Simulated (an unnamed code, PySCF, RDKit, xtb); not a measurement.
# Which structure has the formula C2HBeLi?, part 2 of 2

Only the formula C2HBeLi is given. Aim: find the structure of lowest free energy at 298.15 K, then its properties.

xtb, the unnamed code and PySCF; isolated molecules. The steps go on from the part before.

**12. Free energies and the winner**

Energies in kcal/mol from c826; G adds the thermal terms to the CCSD(T)/def2-TZVPP energy. The columns left of the relaxed level are at the tight-binding geometries, except for labels with r, relaxed at the screening level.

```csv
label,SMILES,spin,r2SCAN-D4/def2-SVP,"r2SCAN-D4/def2-SVP, relaxed",HF/def2-TZVPP,MP2/def2-TZVPP,CCSD(T)/def2-TZVPP,G,share at equilibrium,T1
c826,[Li][C]#[C][BeH],singlet,0.0,0.0,0.0,0.0,0.0,0.0,100.0 %,0.013
c487,[Li][Be][C]#C,singlet,25.4,24.0,19.2,22.0,18.4,20.2,< 0.1 %,0.012
c814art,[Li]1[Be]2[CH][C]12 ‡,triplet,37.6,32.4,34.7,43.4,42.5,43.0,< 0.1 %,0.019
```

‡ marks the bonded skeleton alone, with all bonds drawn single: no Lewis structure was assigned that passes a check against the bond lengths.

Lowest found: c826, `[Li][C]#[C][BeH]`, a singlet of point group C∞v. Bond lengths: C1–C2 1.250 Å, C2–Be3 1.621 Å, C1–Li4 1.916 Å, Be3–H5 1.338 Å. Angles: C1–C2–Be3 180.0°, C2–C1–Li4 180.0°, C2–Be3–H5 180.0°.

```xyz
5

C     0.0000    0.0000   -1.2832
C     0.0000    0.0000   -0.0329
Be    0.0000    0.0000    1.5883
Li    0.0000    0.0000   -3.1990
H     0.0000    0.0000    2.9268
```

**13. Density, orbitals and dipole (PBE0/def2-TZVPD)**

The input, input.yaml:

```yaml
crystal:
  periodic: [false, false, false]
  atoms:
    - {symbol: C, position_ang: [0.000000, 0.000000, -1.283154]}
    - {symbol: C, position_ang: [0.000000, 0.000000, -0.032909]}
    - {symbol: Be, position_ang: [0.000000, 0.000000, 1.588331]}
    - {symbol: Li, position_ang: [0.000000, 0.000000, -3.199029]}
    - {symbol: H, position_ang: [0.000000, 0.000000, 2.926761]}
basis:
  gaussian:
    orbitals: def2-TZVPD
hamiltonian:
  xc: pbe0
output:
  forces: true
  orbitals: {seedname: orbitals}
```

On the command line:

```
$ dft run input.yaml --threads 1 --pin off --max-ram 2610MiB --events-out events.jsonl --progress --plain --runs-dir runs
```

Standard output (excerpt; [...] marks lines left out):

```text
Warning: RAYON_NUM_THREADS=1 ignored (pool sized by the plan → 1); use --threads N
Functional definition: PBE0
  name "PBE0"
[...]
721 factors; their error is unknown
[...]
mean field -2691.13265383 eV, -98.8973009129 hartree, gradient 2.3e-5 eV, S^2 0.000000; 0 other end points of the search recorded, 0 dependent functions left out
[...]
reference -2691.13271412 eV, -98.8973031286 hartree; 10, 10 occupied and 112, 112 virtual orbitals, 721 factors
Total energy: -2691.13271412 eV, -98.8973031286 hartree
Atom 0 at     0.000000     0.000000    -1.283154 Å, force    -0.000000    -0.000000     1.177716 eV/Å
Atom 1 at     0.000000     0.000000    -0.032909 Å, force     0.000000    -0.000000    -1.269681 eV/Å
Atom 2 at     0.000000     0.000000     1.588331 Å, force    -0.000000     0.000000    -0.061531 eV/Å
Atom 3 at     0.000000     0.000000    -3.199029 Å, force    -0.000000     0.000000     0.146314 eV/Å
Atom 4 at     0.000000     0.000000     2.926761 Å, force    -0.000000    -0.000000     0.007182 eV/Å
Dipole moment:    -0.000000    -0.000000    -1.650548 e Å
```

Wall time 3.3 s (1 thread of Arm Neoverse V2, shared host).

**14. Frequencies after a tight-binding relaxation (GFN2-xTB)**

The input, start.xyz:

```xyz
5
c826
C      0.000000     0.000000    -1.283154
C      0.000000     0.000000    -0.032909
Be     0.000000     0.000000     1.588331
Li     0.000000     0.000000    -3.199029
H      0.000000     0.000000     2.926761
```

On the command line:

```
$ xtb start.xyz --gfn 2 --ohess tight
```

Standard output (excerpt; [...] marks lines left out):

```text
* xtb version 6.7.1
[...]
          :  # basis functions                  17          :
[...]
          :  # electrons                        12          :
[...]
          :  Hamiltonian                  GFN2-xTB          :
[...]
          :  net charge                          0          :
          :  unpaired electrons                  0          :
[...]
   *** convergence criteria satisfied after 39 iterations ***
[...]
   *** GEOMETRY OPTIMIZATION CONVERGED AFTER 5 ITERATIONS ***
[...]
   *** convergence criteria satisfied after 3 iterations ***
[...]
         ::                     SUMMARY                     ::
         :::::::::::::::::::::::::::::::::::::::::::::::::::::
         :: total energy              -5.647630275117 Eh    ::
         :: gradient norm              0.000190001792 Eh/a0 ::
         :: HOMO-LUMO gap              3.954129752901 eV    ::
         ::.................................................::
         :: SCC energy                -5.774784652926 Eh    ::
         :: -> isotropic ES           -0.011581656274 Eh    ::
         :: -> anisotropic ES          0.015342745370 Eh    ::
         :: -> anisotropic XC         -0.011052515378 Eh    ::
         :: -> dispersion             -0.001915187475 Eh    ::
         :: repulsion energy           0.127154377809 Eh    ::
         :: add. restraining           0.000000000000 Eh    ::
         :: total charge              -0.000000000000 e     ::
         :::::::::::::::::::::::::::::::::::::::::::::::::::::
[...]
         6        2.0000           -0.3161280              -8.6023 (HOMO)
         7                         -0.1708164              -4.6482 (LUMO)
[...]
     #   Z          covCN         q      C6AA      α(0)
     1   6          1.749    -0.259    39.120    10.116
     2   6          1.842    -0.237    38.204     9.985
     3   4          1.728     0.469    14.364     8.825
     4   3          0.787     0.325    45.754    21.488
     5   1          0.885    -0.299    22.461     7.418
[...]
          | TOTAL ENERGY               -5.647630275112 Eh   |
          | TOTAL ENTHALPY             -5.625310712922 Eh   |
          | TOTAL FREE ENERGY          -5.657302223993 Eh   |
          | GRADIENT NORM               0.000189952520 Eh/α |
[...]
```

**15. Electronic excitations (TD-B3LYP/def2-SVPD)**

An in-house driver calls PySCF's response routines at TD-B3LYP/def2-SVPD; it has no typed input.

Standard output:

```text
coarse grid: 4928 points
cycle   1  E = -98.8849386428  dE =  1.003e-01  |g| = 4.429e-01  |ddm| = 5.210e+00
cycle   2  E = -98.7421326703  dE =  1.428e-01  |g| = 7.716e-01  |ddm| = 1.608e+00
cycle   3  E = -98.9511499960  dE = -2.090e-01  |g| = 1.394e-01  |ddm| = 1.177e+00
cycle   4  E = -98.9546559891  dE = -3.506e-03  |g| = 1.001e-01  |ddm| = 5.273e-01
cycle   5  E = -98.9573350830  dE = -2.679e-03  |g| = 6.230e-03  |ddm| = 1.734e-01
cycle   6  E = -98.9573547077  dE = -1.962e-05  |g| = 4.169e-04  |ddm| = 7.575e-02
cycle   7  E = -98.9573547845  dE = -7.684e-08  |g| = 9.583e-05  |ddm| = 5.122e-03
final grid: 49664 points
cycle   8  E = -98.9652939347  dE = -2.291e-05  |g| = 3.586e-03  |ddm| = 1.108e-01
cycle   9  E = -98.9652864173  dE =  7.517e-06  |g| = 6.068e-03  |ddm| = 1.538e-02
cycle  10  E = -98.9652975613  dE = -1.114e-05  |g| = 1.787e-03  |ddm| = 1.125e-02
cycle  11  E = -98.9652984526  dE = -8.913e-07  |g| = 2.704e-04  |ddm| = 3.957e-03
cycle  12  E = -98.9652984727  dE = -2.013e-08  |g| = 2.715e-05  |ddm| = 9.658e-04
cycle  13  E = -98.9652984729  dE = -2.350e-10  |g| = 3.056e-06  |ddm| = 3.416e-04
converged SCF energy = -98.9652984729

Static polarisability (au): isotropic 53.988, principal 39.585 39.585 82.795

Singlet excitations
state   eV       nm        f      main configurations
  1   3.8520    321.9   0.01018   H-1->L 0.99
  2   3.8520    321.9   0.01018   H->L 0.99
  3   4.3044    288.0   0.00000   H->L+1 0.47, H-1->L+2 0.47
  4   4.3759    283.3   0.00000   H-1->L+1 0.48, H->L+2 0.48
  5   4.3759    283.3   0.00000   H-1->L+2 0.48, H->L+1 0.48
  6   5.0178    247.1   0.08574   H-2->L 0.95
  7   5.4073    229.3   0.44084   H-1->L+1 0.42, H->L+2 0.42
  8   5.4717    226.6   0.00000   H->L+4 0.48, H-1->L+3 0.48

Triplet excitations (Tamm-Dancoff, eV): 3.7304 3.8648 3.8648
```

The roots found:

```csv
excited state,energy (eV),strength
1,3.852,0.0102
2,3.852,0.0102
3,4.304,0.0000
4,4.376,0.0000
5,4.376,0.0000
6,5.018,0.0857
7,5.407,0.4408
8,5.472,0.0000
```

**16. NMR shieldings (GIAO PBE0/pcSseg-1)**

An in-house driver calls PySCF's response routines at GIAO PBE0/pcSseg-1; it has no typed input.

Standard output:

```text
coarse grid: 4928 points
cycle   1  E = -98.7801254173  dE =  1.124e-01  |g| = 4.309e-01  |ddm| = 2.031e+00
cycle   2  E = -98.7090495165  dE =  7.108e-02  |g| = 6.317e-01  |ddm| = 9.780e-01
cycle   3  E = -98.8408159570  dE = -1.318e-01  |g| = 1.191e-01  |ddm| = 5.609e-01
cycle   4  E = -98.8437258232  dE = -2.910e-03  |g| = 7.404e-02  |ddm| = 1.273e-01
cycle   5  E = -98.8451335535  dE = -1.408e-03  |g| = 5.148e-03  |ddm| = 5.227e-02
cycle   6  E = -98.8451451869  dE = -1.163e-05  |g| = 3.404e-04  |ddm| = 8.065e-03
cycle   7  E = -98.8451452335  dE = -4.652e-08  |g| = 9.152e-05  |ddm| = 5.685e-04
final grid: 49664 points
cycle   8  E = -98.8506721942  dE = -1.856e-05  |g| = 5.353e-03  |ddm| = 4.079e-02
cycle   9  E = -98.8506611742  dE =  1.102e-05  |g| = 8.098e-03  |ddm| = 1.014e-02
cycle  10  E = -98.8506800741  dE = -1.890e-05  |g| = 2.347e-03  |ddm| = 6.620e-03
cycle  11  E = -98.8506815539  dE = -1.480e-06  |g| = 3.021e-04  |ddm| = 1.735e-03
cycle  12  E = -98.8506815773  dE = -2.347e-08  |g| = 2.840e-05  |ddm| = 2.744e-04
cycle  13  E = -98.8506815775  dE = -2.246e-10  |g| = 3.374e-06  |ddm| = 4.136e-05
converged SCF energy = -98.8506815775

GIAO shielding tensors (ppm)
atom      isotropic    diamagn.    paramagn.     s11        s22        s33       span
  0 C       28.916     260.615    -231.699    -96.425    -96.425    279.597    376.022
  1 C       50.631     259.244    -208.614    -65.504    -65.504    282.901    348.405
  2 Be      94.504     146.829     -52.325     63.330     63.330    156.851     93.521
  3 Li      90.649      98.712      -8.062     83.450     83.450    105.047     21.596
  4 H       28.551      28.594      -0.043     26.477     26.477     32.700      6.222
```

Isotropic shieldings, averaged over atoms that the bond graph makes equivalent (absolute, not shifts):

```csv
atoms,shielding (ppm)
C1,28.9
C2,50.6
Be3,94.5
Li4,90.6
H5,28.55
```

**17. The cation at the same geometry (PBE0/def2-TZVPD)**

input.yaml, as its differences from that of step 13:

```diff
@@ -11,6 +11,7 @@
     orbitals: def2-TZVPD
+total_charge: 1
+magnetization:
+  spin_polarized: true
+  initial_magnetization: 1
 hamiltonian:
-  xc: pbe0
-output:
-  forces: true
-  orbitals: {seedname: orbitals}
+  xc: {name: PBE0}
```

On the command line:

```
$ dft run input.yaml --threads 1 --pin off --max-ram 2610MiB --events-out events.jsonl --progress --plain --runs-dir runs
```

Standard output:

```text
Warning: RAYON_NUM_THREADS=1 ignored (pool sized by the plan → 1); use --threads N
[... 2 set-up lines as earlier in the session ...]
  parameter a = 0.25
  parameter kappa = 0.804
  parameter beta = 0.06672455060314922
  exchange = (1 - a)*pbe_x(kappa = kappa, mu = beta*pi^2/3) + a*exact_x
  correlation = pbe_c(beta = beta)
721 factors; their error is unknown
mean field evaluation 1: about -2664.2954 eV, gradient 5.1e1 eV
mean field evaluation 2: about -2490.4686 eV, gradient 1.2e2 eV
mean field evaluation 4: about -2666.5960 eV, gradient 4.6e1 eV
mean field evaluation 8: about -2682.4124 eV, gradient 1.0e0 eV
mean field evaluation 16: about -2682.4242 eV, gradient 3.8e-3 eV
mean field evaluation 32: about -2681.3183 eV, gradient 3.8e-4 eV
mean field evaluation 64: about -2676.8820 eV, gradient 1.8e1 eV
mean field -2682.42423641 eV, -98.5772724756 hartree, gradient 1.0e-5 eV, S^2 0.752481; 6 other end points of the search recorded, 0 dependent functions left out
reference -2682.42426910 eV, -98.5772736771 hartree; 10, 9 occupied and 112, 113 virtual orbitals, 721 factors
Total energy: -2682.42426910 eV, -98.5772736771 hartree
```

Wall time 17 s (1 thread of Arm Neoverse V2, shared host).

Difference from the parent: 8.71 eV.

**18. The anion at the same geometry (PBE0/def2-TZVPD)**

input.yaml, as its differences from that of step 17:

```diff
@@ -11,3 +11,2 @@
     orbitals: def2-TZVPD
-total_charge: 1
 magnetization:
@@ -15,3 +14,6 @@
   initial_magnetization: 1
+scf:
+  lower_state_search: "off"
 hamiltonian:
-  xc: {name: PBE0}
+  xc: pbe0
+total_charge: -1
```

On the command line:

```
$ dft run input.yaml --threads 1 --pin off --max-ram 2610MiB --events-out events.jsonl --progress --plain --runs-dir runs
```

Standard output (excerpt; [...] marks lines left out):

```text
Warning: RAYON_NUM_THREADS=1 ignored (pool sized by the plan → 1); use --threads N
[... 2 set-up lines as earlier in the session ...]
[...]
721 factors; their error is unknown
[...]
mean field -2691.74004842 eV, -98.9196222525 hartree, gradient 3.8e-6 eV, S^2 0.750073; 0 other end points of the search recorded, 0 dependent functions left out
reference -2691.74010829 eV, -98.9196244528 hartree; 11, 10 occupied and 111, 112 virtual orbitals, 721 factors
Total energy: -2691.74010829 eV, -98.9196244528 hartree
Checks for a lower state left out: stability, starts, cluster_reference, orbital_swaps, neighbouring_geometries, increment
```

It took 2.5 s on 1 thread of Arm Neoverse V2, shared host.

Parent less the species with the added electron: 0.61 eV.

**19. The triplet at the same geometry (PBE0/def2-TZVPD)**

input.yaml, as its differences from that of step 18:

```diff
@@ -9,11 +9,4 @@
 basis:
-  gaussian:
-    orbitals: def2-TZVPD
-magnetization:
-  spin_polarized: true
-  initial_magnetization: 1
-scf:
-  lower_state_search: "off"
-hamiltonian:
-  xc: pbe0
-total_charge: -1
+  gaussian: {orbitals: def2-TZVPD}
+magnetization: {spin_polarized: true, initial_magnetization: 2}
+hamiltonian: {xc: {name: PBE0}}
```

On the command line:

```
$ dft run input.yaml --threads 1 --pin off --max-ram 2610MiB --events-out events.jsonl --progress --plain --runs-dir runs
```

Standard output (excerpt; [...] marks lines left out):

```text
Warning: RAYON_NUM_THREADS=1 ignored (pool sized by the plan → 1); use --threads N
[... 7 set-up lines as earlier in the session ...]
721 factors; their error is unknown
mean field evaluation 1: about -2666.3634 eV, gradient 5.2e1 eV
mean field evaluation 2: about -2462.0639 eV, gradient 1.3e2 eV
mean field evaluation 4: about -2663.3556 eV, gradient 5.2e1 eV
mean field evaluation 8: about -2687.1929 eV, gradient 2.5e0 eV
mean field evaluation 16: about -2687.2929 eV, gradient 2.7e-3 eV
mean field evaluation 32: about -2684.8756 eV, gradient 9.6e0 eV
mean field evaluation 64: about -2687.2778 eV, gradient 4.3e-1 eV
mean field -2687.29287883 eV, -98.7561917844 hartree, gradient 9.9e-6 eV, S^2 2.005478; 9 other end points of the search recorded, 0 dependent functions left out
reference -2687.29293905 eV, -98.7561939976 hartree; 11, 9 occupied and 111, 113 virtual orbitals, 721 factors
Total energy: -2687.29293905 eV, -98.7561939976 hartree
```

Wall time 28 s (1 thread of Arm Neoverse V2, shared host).

It lies 3.84 eV above the singlet.

**20. Stability of the closed-shell solution (PBE0/def2-SVP)**

The input, calc.py:

```python
# [Li][C]#[C][BeH]
from pyscf import gto, dft

mol = gto.M(
    atom='''
C      0.000000     0.000000    -1.283154
C      0.000000     0.000000    -0.032909
Be     0.000000     0.000000     1.588331
Li     0.000000     0.000000    -3.199029
H      0.000000     0.000000     2.926761
''',
    verbose=3,
    basis='def2-svp',
    spin=0,
    max_memory=1860,
    charge=0,
)

mf = dft.RKS(mol)
mf.xc = 'pbe0'
mf = mf.density_fit(auxbasis='def2-universal-jkfit')
mf.grids.level = 3
mf.max_cycle = 100
mf.kernel()
if not mf.converged:
    mf = mf.newton().run(mf.mo_coeff, mf.mo_occ)

energy = mf.e_tot
print('E = %.10f Eh' % energy)
mo_i, mo_e, stable_i, stable_e = mf.stability(internal=True, external=True, return_status=True)
print('stable: internal', stable_i, 'external', stable_e)
```

On the command line:

```
$ OMP_NUM_THREADS=1 python calc.py
```

Standard output:

```text
converged SCF energy = -98.7907197491144
E = -98.7907197491 Eh
<class 'pyscf.df.df_jk.DFRKS'> wavefunction is stable in the internal stability analysis
<class 'pyscf.df.df_jk.DFRKS'> wavefunction is stable in the real -> complex stability analysis
<class 'pyscf.df.df_jk.DFRKS'> wavefunction is stable in the RHF/RKS -> UHF/UKS stability analysis
stable: internal True external True
```

**21. What came out**

This closing draws on all 2 parts.

| quantity | value |
| --- | --- |
| lowest structure found | [Li][C]#[C][BeH], singlet, C∞v |
| next finalist | [Li][Be][C]#C, singlet, 20.2 kcal/mol higher in G |
| share at equilibrium, among the finalists | 100.0 % |
| funnel | 24 starts, 7 minima at GFN2-xTB, 7 screening runs, 1 rescued, 3 relaxed, 3 ranked |
| harmonic wavenumbers, lowest and highest (r2SCAN-D4/def2-SVP) | 108 and 2172 cm⁻¹ |
| rotational constants, same geometry | 0.1509 cm⁻¹ |
| dipole moment (PBE0/def2-TZVPD) | 7.93 D |
| HOMO energy (PBE0/def2-TZVPD) | -6.45 eV |
| LUMO energy (PBE0/def2-TZVPD) | -1.24 eV |
| HOMO–LUMO gap (PBE0/def2-TZVPD) | 5.21 eV |
| lowest excitation (TD-B3LYP/def2-SVPD) | 3.85 eV (f = 0.010) |
| lowest triplet excitation, same level, Tamm-Dancoff | 3.73 eV |
| vertical ionisation energy | 8.71 eV |
| vertical electron affinity | 0.61 eV |
| vertical triplet less singlet | +3.84 eV |

What this shows: The search ends on `[Li][C]#[C][BeH]`. Among the finalists first place is clear (20.2 kcal/mol); structures outside the list aren't covered. r2SCAN-D4/def2-SVP, r2SCAN-D4/def2-SVP, relaxed, HF/def2-TZVPP and MP2/def2-TZVPP already put its bonding pattern lowest among the structures in one piece. The search is not exhaustive (a finite list of starts, one conformer a finalist), so a lower isomer can't be ruled out.
